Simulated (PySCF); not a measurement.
**AsF3: basis, grid and Hamiltonian**

Aim: see how much the energy and properties of AsF3 depend on the numerical set-up.

Program: PySCF 2.14.0. Level of theory: each script names its method and basis. These are calculated values, not measurements.

3 further runs of the same task are left out: 3 that didn't finish.

## Step 1: The system as given

AsF3: 4 atoms, charge 0, spin multiplicity 1.

Bond lengths: As1–F2 1.715 Å, As1–F3 1.715 Å, As1–F4 1.715 Å. Angles: F2–As1–F3 95.9°, F2–As1–F4 95.9°, F3–As1–F4 95.9°.

Coordinates:

```xyz
4
charge 0, multiplicity 1
As    0.0000    0.0000    0.3821
F     1.4710    0.0000   -0.5005
F    -0.7355    1.2739   -0.5005
F    -0.7355   -1.2739   -0.5005
```

## Step 2: The run that the others are compared with

input.py

```python
from pyscf import gto, scf, mp

mol = gto.M(
    atom='As 0 0 0.3821; F 1.471 0 -0.5005; F -0.7355 1.2739 -0.5005; F -0.7355 -1.2739 -0.5005',
    basis='crenbl',
    ecp={'As': 'crenbl', 'F': 'crenbl'},
    charge=0,
    spin=0,
    verbose=4,
)
mf = scf.RHF(mol)
mf.kernel()
mp.MP2(mf).kernel()
mf.dip_moment()
print('orbital energies (hartree):', mf.mo_energy[..., max(0, mol.nelec[1]-3):mol.nelec[0]+3].round(4))
```

Started as:

```sh
$ OMP_NUM_THREADS=1 python input.py
```

Standard output:

```text
PySCF version 2.14.0

[INPUT] verbose = 4
[INPUT] num. atoms = 4
[INPUT] num. electrons = 36
[INPUT] charge = 0
[INPUT] spin (= nelec alpha-beta = 2S) = 0
[INPUT] symmetry False subgroup None
[INPUT] Mole.unit = angstrom
[INPUT] Symbol           X                Y                Z      unit          X                Y                Z       unit  Magmom
[INPUT]  1 As     0.000000000000   0.000000000000   0.382100000000 AA    0.000000000000   0.000000000000   0.722064352196 Bohr   0.0
[INPUT]  2 F      1.471000000000   0.000000000000  -0.500500000000 AA    2.779787129235   0.000000000000  -0.945807925345 Bohr   0.0
[INPUT]  3 F     -0.735500000000   1.273900000000  -0.500500000000 AA   -1.389893564618   2.407322110083  -0.945807925345 Bohr   0.0
[INPUT]  4 F     -0.735500000000  -1.273900000000  -0.500500000000 AA   -1.389893564618  -2.407322110083  -0.945807925345 Bohr   0.0

nuclear repulsion = 127.701634976779
number of shells = 34
number of NR pGTOs = 80
number of NR cGTOs = 80
basis = crenbl
ecp = {'As': 'crenbl', 'F': 'crenbl'}

******** <class 'pyscf.scf.hf.RHF'> ********
method = RHF
initial guess = minao
damping factor = 0
level_shift factor = 0
DIIS = <class 'pyscf.scf.diis.CDIIS'>
diis_start_cycle = 1
diis_space = 8
diis_damp = 0
SCF conv_tol = 1e-09
SCF conv_tol_grad = None
SCF max_cycles = 50
direct_scf = True
direct_scf_tol = 1e-13
Set gradient conv threshold to 3.16228e-05
Initial guess from minao.
init E= -161.773856585669
  HOMO = -0.41779043650858  LUMO = -0.0195650402771824  gap/eV = 10.83626
cycle= 1 E= -183.264503559579  delta_E= -21.5  |g|= 0.968  |ddm|= 2.86
  HOMO = -0.507863238092371  LUMO = 0.0405232372867657  gap/eV = 14.92236
cycle= 2 E= -183.339733120461  delta_E= -0.0752  |g|= 0.491  |ddm|= 0.851
  HOMO = -0.523814106706754  LUMO = 0.0576974721317721  gap/eV = 15.82374
cycle= 3 E= -183.371436231067  delta_E= -0.0317  |g|= 0.0956  |ddm|= 0.257
  HOMO = -0.512446867035751  LUMO = 0.0669544691040494  gap/eV = 15.76631
cycle= 4 E= -183.373090970362  delta_E= -0.00165  |g|= 0.0139  |ddm|= 0.0616
  HOMO = -0.511050390837039  LUMO = 0.0683523701098102  gap/eV = 15.76635
cycle= 5 E= -183.373241632165  delta_E= -0.000151  |g|= 0.00413  |ddm|= 0.0309
  HOMO = -0.510534071505164  LUMO = 0.0686929231504712  gap/eV = 15.76157
cycle= 6 E= -183.373254167042  delta_E= -1.25e-05  |g|= 0.00119  |ddm|= 0.0102
  HOMO = -0.510350475737583  LUMO = 0.0687734332353541  gap/eV = 15.75876
cycle= 7 E= -183.373254791442  delta_E= -6.24e-07  |g|= 0.000209  |ddm|= 0.00281
  HOMO = -0.510337398074032  LUMO = 0.0687709016204645  gap/eV = 15.75834
cycle= 8 E= -183.373254803551  delta_E= -1.21e-08  |g|= 2.7e-05  |ddm|= 0.000389
  HOMO = -0.510331481670826  LUMO = 0.0687725873157668  gap/eV = 15.75822
cycle= 9 E= -183.373254803912  delta_E= -3.61e-10  |g|= 2.8e-06  |ddm|= 7.57e-05
  HOMO = -0.510331634476761  LUMO = 0.0687721228575246  gap/eV = 15.75822
Extra cycle  E= -183.373254803915  delta_E= -3.07e-12  |g|= 1.09e-06  |ddm|= 4.07e-06
converged SCF energy = -183.373254803915

******** <class 'pyscf.mp.mp2.RMP2'> ********
nocc = 18, nmo = 80
E(RMP2) = -184.133969064614  E_corr = -0.76071426069951
E(SCS-RMP2) = -184.094727113003  E_corr = -0.721472309088548
E_corr(same-spin) = -0.220828619712535
E_corr(oppo-spin) = -0.539885640986975
Dipole moment(X, Y, Z, Debye): -0.00005,  0.00000,  3.97666
orbital energies (hartree): [-0.6542 -0.6542 -0.5103  0.0688  0.0688  0.1698]
```

Wall time 3 s (1 thread of Arm Neoverse N1, shared host); peak memory 0.19 GiB.

In short: E(SCF) = -183.373255 Eh, 9 cycles, E(MP2) − E(SCF) = -0.76071 Eh, μ = 3.98 D (of the SCF density).

## Step 3: Cartesian functions on

Run 1 changes Cartesian functions: off → on.

input.py, as its differences from that of step 2:

```diff
@@ -8,2 +8,3 @@
     spin=0,
+    cart=True,
     verbose=4,
```

Started as:

```sh
$ OMP_NUM_THREADS=1 python input.py
```

Standard output:

```text
PySCF version 2.14.0

[INPUT] verbose = 4
[INPUT] num. atoms = 4
[INPUT] num. electrons = 36
[INPUT] charge = 0
[INPUT] spin (= nelec alpha-beta = 2S) = 0
[INPUT] symmetry False subgroup None
[INPUT] Mole.unit = angstrom
[INPUT] Cartesian GTO integrals (6d 10f)
[INPUT] Symbol           X                Y                Z      unit          X                Y                Z       unit  Magmom
[INPUT]  1 As     0.000000000000   0.000000000000   0.382100000000 AA    0.000000000000   0.000000000000   0.722064352196 Bohr   0.0
[INPUT]  2 F      1.471000000000   0.000000000000  -0.500500000000 AA    2.779787129235   0.000000000000  -0.945807925345 Bohr   0.0
[INPUT]  3 F     -0.735500000000   1.273900000000  -0.500500000000 AA   -1.389893564618   2.407322110083  -0.945807925345 Bohr   0.0
[INPUT]  4 F     -0.735500000000  -1.273900000000  -0.500500000000 AA   -1.389893564618  -2.407322110083  -0.945807925345 Bohr   0.0

nuclear repulsion = 127.701634976779
number of shells = 34
number of NR pGTOs = 84
number of NR cGTOs = 84
basis = crenbl
ecp = {'As': 'crenbl', 'F': 'crenbl'}

******** <class 'pyscf.scf.hf.RHF'> ********
method = RHF
initial guess = minao
damping factor = 0
level_shift factor = 0
DIIS = <class 'pyscf.scf.diis.CDIIS'>
diis_start_cycle = 1
diis_space = 8
diis_damp = 0
SCF conv_tol = 1e-09
SCF conv_tol_grad = None
SCF max_cycles = 50
direct_scf = True
direct_scf_tol = 1e-13
Set gradient conv threshold to 3.16228e-05
Initial guess from minao.
init E= -156.779443725539
  HOMO = -0.387011714309832  LUMO = 0.00826417169555126  gap/eV = 10.75600
cycle= 1 E= -183.248543123347  delta_E= -26.5  |g|= 1.05  |ddm|= 2.35
  HOMO = -0.511489878320206  LUMO = 0.0347970684673612  gap/eV = 14.86522
cycle= 2 E= -183.337866039546  delta_E= -0.0893  |g|= 0.546  |ddm|= 0.896
  HOMO = -0.525424307823771  LUMO = 0.0564968691086398  gap/eV = 15.83488
cycle= 3 E= -183.374889989275  delta_E= -0.037  |g|= 0.0935  |ddm|= 0.267
  HOMO = -0.512777523391769  LUMO = 0.067211333920308  gap/eV = 15.78230
cycle= 4 E= -183.376508953589  delta_E= -0.00162  |g|= 0.0159  |ddm|= 0.0638
  HOMO = -0.511952795835901  LUMO = 0.068288859898912  gap/eV = 15.78918
cycle= 5 E= -183.376661504847  delta_E= -0.000153  |g|= 0.00689  |ddm|= 0.0279
  HOMO = -0.511201727170062  LUMO = 0.0688004826909561  gap/eV = 15.78266
cycle= 6 E= -183.376683797735  delta_E= -2.23e-05  |g|= 0.00185  |ddm|= 0.0111
  HOMO = -0.51087420694844  LUMO = 0.0689783618956697  gap/eV = 15.77859
cycle= 7 E= -183.376686374187  delta_E= -2.58e-06  |g|= 0.000203  |ddm|= 0.00537
  HOMO = -0.510852012407619  LUMO = 0.0689758568543032  gap/eV = 15.77792
cycle= 8 E= -183.376686396213  delta_E= -2.2e-08  |g|= 2.76e-05  |ddm|= 0.000602
  HOMO = -0.510845925338886  LUMO = 0.0689774724505725  gap/eV = 15.77780
cycle= 9 E= -183.376686396608  delta_E= -3.96e-10  |g|= 3.13e-06  |ddm|= 8.38e-05
  HOMO = -0.51084606452533  LUMO = 0.0689770090092706  gap/eV = 15.77779
Extra cycle  E= -183.376686396613  delta_E= -4.66e-12  |g|= 1.21e-06  |ddm|= 4.7e-06
converged SCF energy = -183.376686396613

******** <class 'pyscf.mp.mp2.RMP2'> ********
nocc = 18, nmo = 84
E(RMP2) = -184.143577946384  E_corr = -0.766891549770868
E(SCS-RMP2) = -184.104253875303  E_corr = -0.727567478689747
E_corr(same-spin) = -0.22234890119457
E_corr(oppo-spin) = -0.544542648576298
Dipole moment(X, Y, Z, Debye): -0.00005, -0.00000,  3.97152
orbital energies (hartree): [-0.654  -0.654  -0.5108  0.069   0.069   0.1698]
```

Wall time 2.6 s (1 thread of Arm Neoverse N1, shared host); peak memory 0.2 GiB.

This run: E(SCF) = -183.376686 Eh (-0.0934 eV from the base), 9 cycles, E(MP2) − E(SCF) = -0.76689 Eh, μ = 3.97 D (of the SCF density).

## Step 4: Core potential off

Run 2 changes core potential: on → off. The core potential changes with it: totals don't compare.

input.py, as its differences from that of step 2:

```diff
@@ -5,3 +5,2 @@
     basis='crenbl',
-    ecp={'As': 'crenbl', 'F': 'crenbl'},
     charge=0,
```

Started as:

```sh
$ OMP_NUM_THREADS=1 python input.py
```

Standard output:

```text
PySCF version 2.14.0

[INPUT] verbose = 4
[INPUT] num. atoms = 4
[INPUT] num. electrons = 60
[INPUT] charge = 0
[INPUT] spin (= nelec alpha-beta = 2S) = 0
[INPUT] symmetry False subgroup None
[INPUT] Mole.unit = angstrom
[INPUT] Symbol           X                Y                Z      unit          X                Y                Z       unit  Magmom
[INPUT]  1 As     0.000000000000   0.000000000000   0.382100000000 AA    0.000000000000   0.000000000000   0.722064352196 Bohr   0.0
[INPUT]  2 F      1.471000000000   0.000000000000  -0.500500000000 AA    2.779787129235   0.000000000000  -0.945807925345 Bohr   0.0
[INPUT]  3 F     -0.735500000000   1.273900000000  -0.500500000000 AA   -1.389893564618   2.407322110083  -0.945807925345 Bohr   0.0
[INPUT]  4 F     -0.735500000000  -1.273900000000  -0.500500000000 AA   -1.389893564618  -2.407322110083  -0.945807925345 Bohr   0.0

nuclear repulsion = 325.323022856109
number of shells = 34
number of NR pGTOs = 80
number of NR cGTOs = 80
basis = crenbl
ecp = {}

WARN: ECP not specified. The basis set crenbl include an ECP. Recommended ECP: CRENBL.

******** <class 'pyscf.scf.hf.RHF'> ********
method = RHF
initial guess = minao
damping factor = 0
level_shift factor = 0
DIIS = <class 'pyscf.scf.diis.CDIIS'>
diis_start_cycle = 1
diis_space = 8
diis_damp = 0
SCF conv_tol = 1e-09
SCF conv_tol_grad = None
SCF max_cycles = 50
direct_scf = True
direct_scf_tol = 1e-13
Set gradient conv threshold to 3.16228e-05
Initial guess from minao.
init E= -904.67385248515
  HOMO = -4.33874597404365  LUMO = -4.09922295964034  gap/eV = 6.51775
cycle= 1 E= -1021.45575343446  delta_E= -117  |g|= 24.9  |ddm|= 16.1

WARN: HOMO 0.664168439541269 == LUMO 0.664172683893933

cycle= 2 E= -1018.79912834384  delta_E= 2.66  |g|= 11.3  |ddm|= 29.6
  HOMO = -0.609480979939866  LUMO = -0.564918975603893  gap/eV = 1.21259
cycle= 3 E= -1038.99336111613  delta_E= -20.2  |g|= 6.82  |ddm|= 29.2
  HOMO = -0.40684214145573  LUMO = -0.395749154872807  gap/eV = 0.30186
cycle= 4 E= -1045.99505459215  delta_E=   -7  |g|= 3.41  |ddm|= 7.07
  HOMO = -0.328767263462719  LUMO = -0.203189441800181  gap/eV = 3.41715
cycle= 5 E= -1047.6272881415  delta_E= -1.63  |g|= 0.924  |ddm|= 2.88
  HOMO = -0.527279817019089  LUMO = -0.262073430617018  gap/eV = 7.21663
cycle= 6 E= -1047.90946749971  delta_E= -0.282  |g|= 0.33  |ddm|= 1.72
  HOMO = -0.568136836853341  LUMO = -0.184411879807733  gap/eV = 10.44169
cycle= 7 E= -1047.97162999584  delta_E= -0.0622  |g|= 0.333  |ddm|= 1.05
  HOMO = -0.561667042632983  LUMO = -0.156818235547632  gap/eV = 11.01650
cycle= 8 E= -1048.00743990342  delta_E= -0.0358  |g|= 0.249  |ddm|= 0.542
  HOMO = -0.608267688561874  LUMO = -0.111493871776414  gap/eV = 13.51790
cycle= 9 E= -1048.07414285571  delta_E= -0.0667  |g|= 0.106  |ddm|= 1.29
  HOMO = -0.643499127414049  LUMO = -0.100639999853179  gap/eV = 14.77195
cycle= 10 E= -1048.09800436369  delta_E= -0.0239  |g|= 0.0699  |ddm|= 0.741
  HOMO = -0.656488113988235  LUMO = -0.12688152034924  gap/eV = 14.41133
cycle= 11 E= -1048.10677991302  delta_E= -0.00878  |g|= 0.0632  |ddm|= 0.481
  HOMO = -0.659798206042164  LUMO = -0.1044357846217  gap/eV = 15.11218
cycle= 12 E= -1048.10953192531  delta_E= -0.00275  |g|= 0.0379  |ddm|= 0.375
  HOMO = -0.662483624775965  LUMO = -0.115812825400603  gap/eV = 14.87567
cycle= 13 E= -1048.10989501103  delta_E= -0.000363  |g|= 0.00809  |ddm|= 0.0606
  HOMO = -0.662386554754358  LUMO = -0.116805726273689  gap/eV = 14.84601
cycle= 14 E= -1048.10997996552  delta_E= -8.5e-05  |g|= 0.00574  |ddm|= 0.0594
  HOMO = -0.66216525566713  LUMO = -0.115307013708737  gap/eV = 14.88077
cycle= 15 E= -1048.10998928429  delta_E= -9.32e-06  |g|= 0.000911  |ddm|= 0.0122
  HOMO = -0.662283569745383  LUMO = -0.115341096875291  gap/eV = 14.88306
cycle= 16 E= -1048.10999016409  delta_E= -8.8e-07  |g|= 0.000306  |ddm|= 0.00402
  HOMO = -0.662313597215297  LUMO = -0.115383197616755  gap/eV = 14.88273
cycle= 17 E= -1048.10999026152  delta_E= -9.74e-08  |g|= 0.000191  |ddm|= 0.00115
  HOMO = -0.66229271151126  LUMO = -0.115335862253232  gap/eV = 14.88345
cycle= 18 E= -1048.10999029708  delta_E= -3.56e-08  |g|= 6.11e-05  |ddm|= 0.000878
  HOMO = -0.662290036393025  LUMO = -0.115337366288042  gap/eV = 14.88334
cycle= 19 E= -1048.10999030161  delta_E= -4.54e-09  |g|= 2.96e-05  |ddm|= 0.000306
  HOMO = -0.662283554920592  LUMO = -0.1153301312455  gap/eV = 14.88336
cycle= 20 E= -1048.10999030239  delta_E= -7.73e-10  |g|= 9.87e-06  |ddm|= 0.000128
  HOMO = -0.662284070970713  LUMO = -0.115330580710985  gap/eV = 14.88336
Extra cycle  E= -1048.10999030248  delta_E= -9.41e-11  |g|= 6.52e-06  |ddm|= 3.05e-05
converged SCF energy = -1048.10999030248

******** <class 'pyscf.mp.mp2.RMP2'> ********
nocc = 30, nmo = 80
E(RMP2) = -1048.8770657035  E_corr = -0.767075401015141
E(SCS-RMP2) = -1048.84801765844  E_corr = -0.738027355962971
E_corr(same-spin) = -0.21053437529446
E_corr(oppo-spin) = -0.556541025720682
Dipole moment(X, Y, Z, Debye): -0.00003, -0.00000,  3.01407
orbital energies (hartree): [-0.676  -0.676  -0.6623 -0.1153  0.1161  0.1161]
```

It took 2.9 s on 1 thread of Arm Neoverse N1, shared host; peak memory 0.21 GiB.

The core potential (off) was meant as a poor choice, so the numbers below may not describe AsF3 as the base run means it. Outcome: E(SCF) = -1048.109990 Eh, E(MP2) − E(SCF) = -0.76708 Eh, μ = 3.01 D (of the SCF density).

## Step 5: 6-31g* (core potential off)

Run 3 changes basis set: crenbl → 6-31g*; core potential: on → off. The core potential changes with it: totals don't compare.

input.py, as its differences from that of step 2:

```diff
@@ -4,4 +4,3 @@
     atom='As 0 0 0.3821; F 1.471 0 -0.5005; F -0.7355 1.2739 -0.5005; F -0.7355 -1.2739 -0.5005',
-    basis='crenbl',
-    ecp={'As': 'crenbl', 'F': 'crenbl'},
+    basis='6-31g*',
     charge=0,
```

Started as:

```sh
$ OMP_NUM_THREADS=1 python input.py
```

Standard output:

```text
PySCF version 2.14.0

[INPUT] verbose = 4
[INPUT] num. atoms = 4
[INPUT] num. electrons = 60
[INPUT] charge = 0
[INPUT] spin (= nelec alpha-beta = 2S) = 0
[INPUT] symmetry False subgroup None
[INPUT] Mole.unit = angstrom
[INPUT] Symbol           X                Y                Z      unit          X                Y                Z       unit  Magmom
[INPUT]  1 As     0.000000000000   0.000000000000   0.382100000000 AA    0.000000000000   0.000000000000   0.722064352196 Bohr   0.0
[INPUT]  2 F      1.471000000000   0.000000000000  -0.500500000000 AA    2.779787129235   0.000000000000  -0.945807925345 Bohr   0.0
[INPUT]  3 F     -0.735500000000   1.273900000000  -0.500500000000 AA   -1.389893564618   2.407322110083  -0.945807925345 Bohr   0.0
[INPUT]  4 F     -0.735500000000  -1.273900000000  -0.500500000000 AA   -1.389893564618  -2.407322110083  -0.945807925345 Bohr   0.0

nuclear repulsion = 325.323022856109
number of shells = 30
number of NR pGTOs = 176
number of NR cGTOs = 74
basis = 6-31g*
ecp = {}

******** <class 'pyscf.scf.hf.RHF'> ********
method = RHF
initial guess = minao
damping factor = 0
level_shift factor = 0
DIIS = <class 'pyscf.scf.diis.CDIIS'>
diis_start_cycle = 1
diis_space = 8
diis_damp = 0
SCF conv_tol = 1e-09
SCF conv_tol_grad = None
SCF max_cycles = 50
direct_scf = True
direct_scf_tol = 1e-13
Set gradient conv threshold to 3.16228e-05
Initial guess from minao.
init E= -2531.54906906764
  HOMO = -0.378178873999157  LUMO = 0.0242141458017931  gap/eV = 10.94967
cycle= 1 E= -2532.15531138978  delta_E= -0.606  |g|= 0.799  |ddm|= 2.12
  HOMO = -0.490665384558184  LUMO = 0.062984062454273  gap/eV = 15.06557
cycle= 2 E= -2532.23359419752  delta_E= -0.0783  |g|= 0.54  |ddm|= 0.938
  HOMO = -0.490637659472063  LUMO = 0.0908094091917972  gap/eV = 15.82198
cycle= 3 E= -2532.27754769997  delta_E= -0.044  |g|= 0.0411  |ddm|= 0.315
  HOMO = -0.480801597510897  LUMO = 0.102195148508722  gap/eV = 15.86415
cycle= 4 E= -2532.27842266774  delta_E= -0.000875  |g|= 0.0147  |ddm|= 0.0797
  HOMO = -0.480821965270646  LUMO = 0.102424945122954  gap/eV = 15.87096
cycle= 5 E= -2532.27857100243  delta_E= -0.000148  |g|= 0.00457  |ddm|= 0.0391
  HOMO = -0.480959675839038  LUMO = 0.102097896550987  gap/eV = 15.86580
cycle= 6 E= -2532.27858304755  delta_E= -1.2e-05  |g|= 0.00157  |ddm|= 0.0104
  HOMO = -0.480658084852879  LUMO = 0.102230698042888  gap/eV = 15.86121
cycle= 7 E= -2532.27858421095  delta_E= -1.16e-06  |g|= 0.000298  |ddm|= 0.00357
  HOMO = -0.480602538810358  LUMO = 0.10226394790564  gap/eV = 15.86060
cycle= 8 E= -2532.27858425614  delta_E= -4.52e-08  |g|= 4.14e-05  |ddm|= 0.000637
  HOMO = -0.480597729920635  LUMO = 0.102259973174993  gap/eV = 15.86037
cycle= 9 E= -2532.27858425711  delta_E= -9.67e-10  |g|= 6.55e-06  |ddm|= 0.000102
  HOMO = -0.480597674817926  LUMO = 0.102259750685523  gap/eV = 15.86036
Extra cycle  E= -2532.27858425714  delta_E= -3.5e-11  |g|= 2.36e-06  |ddm|= 1.05e-05
converged SCF energy = -2532.27858425714

******** <class 'pyscf.mp.mp2.RMP2'> ********
nocc = 30, nmo = 74
E(RMP2) = -2533.10375411948  E_corr = -0.825169862340311
E(SCS-RMP2) = -2533.05473609373  E_corr = -0.776151836592956
E_corr(same-spin) = -0.246983074863942
E_corr(oppo-spin) = -0.578186787476368
Dipole moment(X, Y, Z, Debye): -0.00006,  0.00000,  2.77393
orbital energies (hartree): [-0.6409 -0.6379 -0.4806  0.1023  0.1023  0.2019]
```

Wall time 3 s (1 thread of Arm Neoverse N1, shared host).

Result: E(SCF) = -2532.278584 Eh, 9 cycles, E(MP2) − E(SCF) = -0.82517 Eh, μ = 2.77 D (of the SCF density).

## Step 6: Comparison

```tsv
run	E(SCF) (hartree)	from base (eV)	cycles	gap (eV)	SCF dipole (D)	functions	after the SCF
base	-183.373255	0	9	15.76	3.98	80	MP2 correlation -20.700 eV
Cartesian functions on	-183.376686	-0.0934	9	15.78	3.97	84	MP2 correlation -20.868 eV
core potential off (poor choice)	-1048.109990	not comparable	20	14.88	3.01	80	MP2 correlation -20.873 eV
6-31g* (core potential off)	-2532.278584	not comparable	9	15.86	2.77	74	MP2 correlation -22.454 eV
```

Wall time on 1 thread of Arm Neoverse N1, shared host, start-up included: base 3 s; Cartesian functions on 2.6 s; core potential off (poor choice) 2.9 s; 6-31g* (core potential off) 3 s.

In words: Rows marked «poor choice» come from settings spoiled on purpose.
